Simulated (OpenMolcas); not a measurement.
# SnGeH6 (SMILES [GeH3][SnH3]): a chain of runs, part 2 of 3

OpenMolcas 26.06.

## (5) An energy scan at SC-NEVPT2(2,2)/ANO-R1 (sfX2C, RICD fitting, pt2 variant SC-NEVPT2) (run 4)

Contents of step4.input:

```
>>> EXPORT MOLCAS_PRINT=2
>>> COPY $CurrDir/step2.RasOrb $Project.RasOrb
>>> ForEach K in (1, 2, 3, 4, 5, 6, 7, 8, 9)

&GATEWAY
 Coord = $CurrDir/point$K.xyz
 Basis = ANO-R1
 Group = NoSym
 RICD

&SEWARD

&RASSCF
 FileOrb = $Project.RasOrb
 Spin = 1
 Nactel = 2 0 0
 Inactive = 43
 Ras2 = 2
 OrbListing = Nothing
 OrbAppear = Compact

&CASPT2
 SC-NEVPT2
 Frozen = 27
>>> EndDo
```

Run with:

```bash
$ export MOLCAS_MEM=1860
$ pymolcas step4.input > step4.log
```

Output:

```text
--- Start Module: gateway ---

                                              &GATEWAY

                       available to each process: 1.9 GB of memory, 1 thread

++    Symmetry information:
      ---------------------

                    Character Table for C1

                             E
                    a        1  x, y, xy, Rz, z, xz, Ry, yz, Rx, I
--

++    Basis set information:
      ----------------------

      Basis set label: GE.ANO-R...5S4P3D1F.

      Electronic valence basis set:
      ------------------
      Associated Effective Charge  32.000000 au
      Associated Actual Charge     32.000000 au
      Nuclear Model: Finite nucleus - Gaussian distribution
        Gaussian exponent, Xi/bohr**(-2):  2.52356E+08

      Shell  nPrim  nBasis  Cartesian Spherical Contaminant
         s      20       5        X
         p      15       4        X
         d       9       3                 X
         f       6       1                 X

      Basis set label: SN.ANO-R...6S5P3D1F.

      Electronic valence basis set:
      ------------------
      Associated Effective Charge  50.000000 au
      Associated Actual Charge     50.000000 au
      Nuclear Model: Finite nucleus - Gaussian distribution
        Gaussian exponent, Xi/bohr**(-2):  1.90677E+08

      Shell  nPrim  nBasis  Cartesian Spherical Contaminant
         s      23       6        X
         p      18       5        X
         d      12       3                 X
         f       6       1                 X

      Basis set label: H.ANO-R...2S1P.

      Electronic valence basis set:
      ------------------
      Associated Effective Charge   1.000000 au
      Associated Actual Charge      1.000000 au
      Nuclear Model: Finite nucleus - Gaussian distribution
        Gaussian exponent, Xi/bohr**(-2):  2.12482E+09

      Shell  nPrim  nBasis  Cartesian Spherical Contaminant
         s       7       2        X
         p       4       1        X
--

++    Molecular structure info:
      -------------------------

                    ************************************************
                    **** Cartesian Coordinates / bohr, angstrom ****
                    ************************************************

     Center  Label                x              y              z                     x              y              z
        1      GE1             -1.628288       0.732909      -1.891926             -0.861653       0.387839      -1.001164
        2      SN2              1.216883      -0.355762       1.951021              0.643947      -0.188261       1.032436
        3      H3              -3.459711       2.470439      -1.208480             -1.830800       1.307300      -0.639500
[... 4 lines of this table left out ...]
        8      H8               2.721861       2.288721       3.024008              1.440347       1.211139       1.600236

                    ***************************************
                    *    InterNuclear Distances / bohr    *
                    ***************************************

               1 GE1           2 SN2           3 H3            4 H4            5 H5            6 H6
    1 GE1      0.000000
    2 SN2      4.903922        0.000000
    3 H3       2.615380        6.311924        0.000000
    4 H4       2.905566        6.514859        4.483664        0.000000
    5 H5       2.905619        6.514706        4.483634        4.715949        0.000000
    6 H6       6.744721        3.226394        7.464197        7.627124        9.090174        0.000000
    7 H7       6.746880        3.226393        8.842329        7.598659        7.629555        5.236583
    8 H8       6.746166        3.226383        7.493918        9.091340        7.597881        5.236445

               7 H7            8 H8
    7 H7       0.000000
    8 H8       5.236535        0.000000

                    *******************************************
                    *    InterNuclear Distances / angstrom    *
                    *******************************************

               1 GE1           2 SN2           3 H3            4 H4            5 H5            6 H6
    1 GE1      0.000000
    2 SN2      2.595044        0.000000
    3 H3       1.384000        3.340127        0.000000
    4 H4       1.537559        3.447515        2.372653        0.000000
    5 H5       1.537587        3.447434        2.372637        2.495573        0.000000
    6 H6       3.569153        1.707334        3.949883        4.036100        4.810313        0.000000
    7 H7       3.570295        1.707334        4.679159        4.021037        4.037387        2.771080
    8 H8       3.569917        1.707328        3.965611        4.810930        4.020626        2.771007

               7 H7            8 H8
    7 H7       0.000000
    8 H8       2.771055        0.000000

                    **************************************
                    *    Valence Bond Angles / degree    *
                    **************************************
                          Atom centers                 Phi
                      3 H3       1 GE1      4 H4       108.49
                      3 H3       1 GE1      5 H5       108.49
                      4 H4       1 GE1      5 H5       108.49
--

            Nuclear Potential Energy            446.88183381 au

--- Stop Module: gateway /rc=_RC_ALL_IS_WELL_ ---
--- Module gateway spent 13 seconds ---

--- Start Module: seward ---

                                              &SEWARD

                       available to each process: 1.9 GB of memory, 1 thread

[... 116 lines left out ...]
                                         RASSCF iterations: Energy and convergence statistics
[... 23 lines left out ...]
      conf/sym  11     Coeff  Weight
[... 24 lines left out ...]
      Final state energy(ies):
[... 116 lines left out ...]
      Spin density orbitals for root   1 are written to the SPDORB.1 file
[... 93 lines left out ...]
      Reference energy:       -8274.4440297452
[... 16 lines left out ...]
      Total energy:           -8275.3744637191
[... 285 lines left out ...]
      Convergence after 11 iterations
[... 16 lines left out ...]
      Natural orbitals and occupation numbers for root  1
[... 23 lines left out ...]
::    RASSCF root number  1 Total energy:  -8274.45417535
[... 125 lines left out ...]
 ###    WARNING: User changed nr of frozen orbitals.                         ###
[... 84 lines left out ...]
      Total energy:           -8275.3826036266
[... 15 lines left out ...]
      Reference weight:           0.84338
[... 289 lines left out ...]
      Note: transformation to natural orbitals
[... 12 lines left out ...]
      *                                                    Final results                                                     *
[... 20 lines left out ...]
      Von Neumann Entropy (Root   1) =  0.11813
[... 170 lines left out ...]
      Imaginary shift                            0.00
[... 40 lines left out ...]
      Reference weight:           0.84311
[... 27 lines left out ...]
::    SC-NEVPT2 Root  1     Total energy:  -8275.37603562
[... 278 lines left out ...]
      printout of CI-coefficients larger than  0.05 for root  1
[... 12 lines left out ...]
++    Final optimization conditions:
[... 46 lines left out ...]
      Dipole Moment (debye):
[... 157 lines left out ...]
 Compute H0 matrices for state    1
[... 29 lines left out ...]
  FINAL SC-NEVPT2 RESULT:
[... 208 lines left out ...]
      Nuclear repulsion energy =  440.84129920
[... 91 lines left out ...]
      energy=   -8274.399242
[... 15 lines left out ...]
      RASSCF energy for state  1                  -8274.39924203
[... 123 lines left out ...]
      Natural orbitals for root   1 are written to the RASORB.1 file
[... 92 lines left out ...]
  FINAL PC-NEVPT2 RESULT:
[... 15 lines left out ...]
      Reference energy:       -8274.3992420302
[... 275 lines left out ...]
                                         RASSCF iterations: Energy and convergence statistics
[... 23 lines left out ...]
      conf/sym  11     Coeff  Weight
[... 24 lines left out ...]
      Final state energy(ies):
[... 114 lines left out ...]
      Spin density orbitals for root   1 are written to the SPDORB.1 file
[... 93 lines left out ...]
      Reference energy:       -8274.3674836683
[... 16 lines left out ...]
      Total energy:           -8275.2887161520
[... 283 lines left out ...]
      Convergence after  9 iterations
[... 16 lines left out ...]
      Natural orbitals and occupation numbers for root  1
[... 23 lines left out ...]
::    RASSCF root number  1 Total energy:  -8274.34471223
[... 123 lines left out ...]
 ###    WARNING: User changed nr of frozen orbitals.                         ###
[... 84 lines left out ...]
      Total energy:           -8275.2654034392
[... 15 lines left out ...]
      Reference weight:           0.84206
[... 289 lines left out ...]
      Note: transformation to natural orbitals
[... 12 lines left out ...]
      *                                                    Final results                                                     *
[... 20 lines left out ...]
      Von Neumann Entropy (Root   1) =  0.93347
[... 168 lines left out ...]
      Imaginary shift                            0.00
[... 40 lines left out ...]
      Reference weight:           0.84199
[... 27 lines left out ...]
::    SC-NEVPT2 Root  1     Total energy:  -8275.25368315
[... 278 lines left out ...]
      printout of CI-coefficients larger than  0.05 for root  1
[... 12 lines left out ...]
++    Final optimization conditions:
[... 46 lines left out ...]
      Dipole Moment (debye):
[... 62 lines left out ...]
      NBO located      1.000 non-bonded electrons on atom SN2
      NBO located      1.000 non-bonded electrons on atom SN2
      NBO located      1.000 non-bonded electrons on atom SN2
      NBO located      1.000 non-bonded electrons on atom SN2
      NBO located      1.000 non-bonded electrons on atom SN2
      NBO located      1.000 non-bonded electrons on atom SN2
      NBO located      1.000 non-bonded electrons on atom SN2
      NBO located      1.000 non-bonded electrons on atom SN2
      NBO located      1.000 non-bonded electrons on atom SN2
      NBO located      1.000 non-bonded electrons on atom SN2
      NBO located      1.000 non-bonded electrons on atom SN2
      NBO located      1.000 non-bonded electrons on atom SN2
      The remaining    8.982 electrons are to be considered as diffuse
--

--

      Average orbitals are written to the RASORB file
      Natural orbitals for root   1 are written to the RASORB.1 file
      Spin density orbitals for root   1 are written to the SPDORB.1 file

--- Stop Module: rasscf /rc=_RC_ALL_IS_WELL_ ---
--- Module rasscf spent 8 seconds ---

--- Start Module: caspt2 ---

                                              &CASPT2

                       available to each process: 1.9 GB of memory, 1 thread

 ###############################################################################
 ###    WARNING: User changed nr of frozen orbitals.                         ###
 ###############################################################################

++    Wave function specifications:
      -----------------------------

      Number of closed shell electrons          32
      Number of electrons in active shells       2
      Max number of holes in RAS1 space          0
      Max number of electrons in RAS3 space      0
      Number of inactive orbitals               16
      Number of active orbitals                  2
      Number of secondary orbitals              67
      Spin quantum number                      0.0
      State symmetry                             1
      Number of CSFs                             3
      Number of CASSCF root(s) available         1
      NEVPT2 state passed to geometry opt.       1
      A file JOBMIX will be created
      This is a CASSCF or RASSCF reference function
--

++    Orbital specifications:
      -----------------------

      Symmetry species                           1
                                                 a
      Frozen orbitals                           27
      Inactive orbitals                         16
      Active orbitals                            2
      Secondary orbitals                        67
      Deleted orbitals                           0
      Number of basis functions                112
--

++    NEVPT2 specifications:
      ----------------------

      Type of calculation                        SS-NEVPT2
      Internal contraction for energies          partially and strongly contracted
                                                 (PC-NEVPT2 and SC-NEVPT2)
      Denominator threshold for SC-NEVPT2        1.00E-09
      Fock operator                              state-specific
      0th-order Hamiltonian                      DYALL
      IPEA shift                                 0.00
      Real shift                                 0.00
      Imaginary shift                            0.00
      The input orbitals will be transformed to quasi-canonical
--

--------------------------------------------------------------------------------
 Estimated memory requirements:
  POLY3 :                   250070
  RHS:                      898516
  SIGMA :                   869616
  PRPCTL:                        0
 Available workspace:    232484308

++ NEVPT2 computation for group   1

********************************************************************************
 Multi-State initialization phase begins for group   1
--------------------------------------------------------------------------------
********************************************************************************
 Compute H0 matrices for state    1
--------------------------------------------------------------------------------
--------------------------------------------------------------------------------
 H0 matrices have been computed.

********************************************************************************
  NEVPT2 EQUATION SOLUTION
--------------------------------------------------------------------------------

  Total nr of NEVPT2 parameters:
   Before reduction:      771893
   After  reduction:      759948

 Variance of |WF0>:       7.4485099806
-----------------------------------------------------------------------------------------------------------------------------

  FINAL PC-NEVPT2 RESULT:

      Reference energy:       -8274.3298953675
      E2 (Non-variational):      -0.9202828577
      E2 (Variational):          -0.9202828577
      Total energy:           -8275.2501782252
      Residual norm:              0.0000000000
      Reference weight:           0.84204

      Contributions to the PC-NEVPT2 correlation energy
      Active & Virtual Only:         -0.0000361213
      One Inactive Excited:          -0.0311194488
      Two Inactive Excited:          -0.8891272876

  FINAL SC-NEVPT2 RESULT:

      Reference energy:       -8274.3298953675
      E2 (Non-variational):      -0.9202762420
      E2 (Variational):          -0.9202762420
      Total energy:           -8275.2501716094
      Residual norm:              0.0000000000
      Reference weight:           0.84206

      Contributions to the SC-NEVPT2 correlation energy
      Active & Virtual only:         -0.0000361389
      One Inactive Excited:          -0.0311128689
      Two Inactive Excited:          -0.8891272342

   (Skip denominator check etc. with SC-NEVPT2 wavefunction)

   (Skipping property calculation,
    use PROP keyword to activate)
--

  Total SC-NEVPT2 energies:
::    SC-NEVPT2 Root  1     Total energy:  -8275.25017161

  A NEW JOBIPH FILE NAMED 'JOBMIX' IS PREPARED.
********************************************************************************
--- Stop Module: caspt2 /rc=_RC_ALL_IS_WELL_ ---
--- Module caspt2 spent 2 seconds ---

>>> END FOREACH

.##################.
.# Happy landing! #.
.##################.

    Timing: Wall=321.51 User=303.13 System=17.32
```

Run time: 5.4 min. Hardware: 1 thread of Intel Xeon Platinum 8259CL at 2.50GHz (Skylake/Cascade Lake), shared host; peak memory 0.29 GiB.

The scan, from its lowest point:

| H3–Ge1 (Å) | energy (kJ/mol) |
| --- | --- |
| 1.384 | 21.3 |
| 1.538 | 0.0 |
| 1.691 | 17.2 |
| 1.922 | 73.6 |
| 2.230 | 159.5 |
| 2.614 | 246.4 |
| 3.075 | 307.7 |
| 3.690 | 338.4 |
| 4.613 | 347.6 |

(Continued in part 3 of 3.)
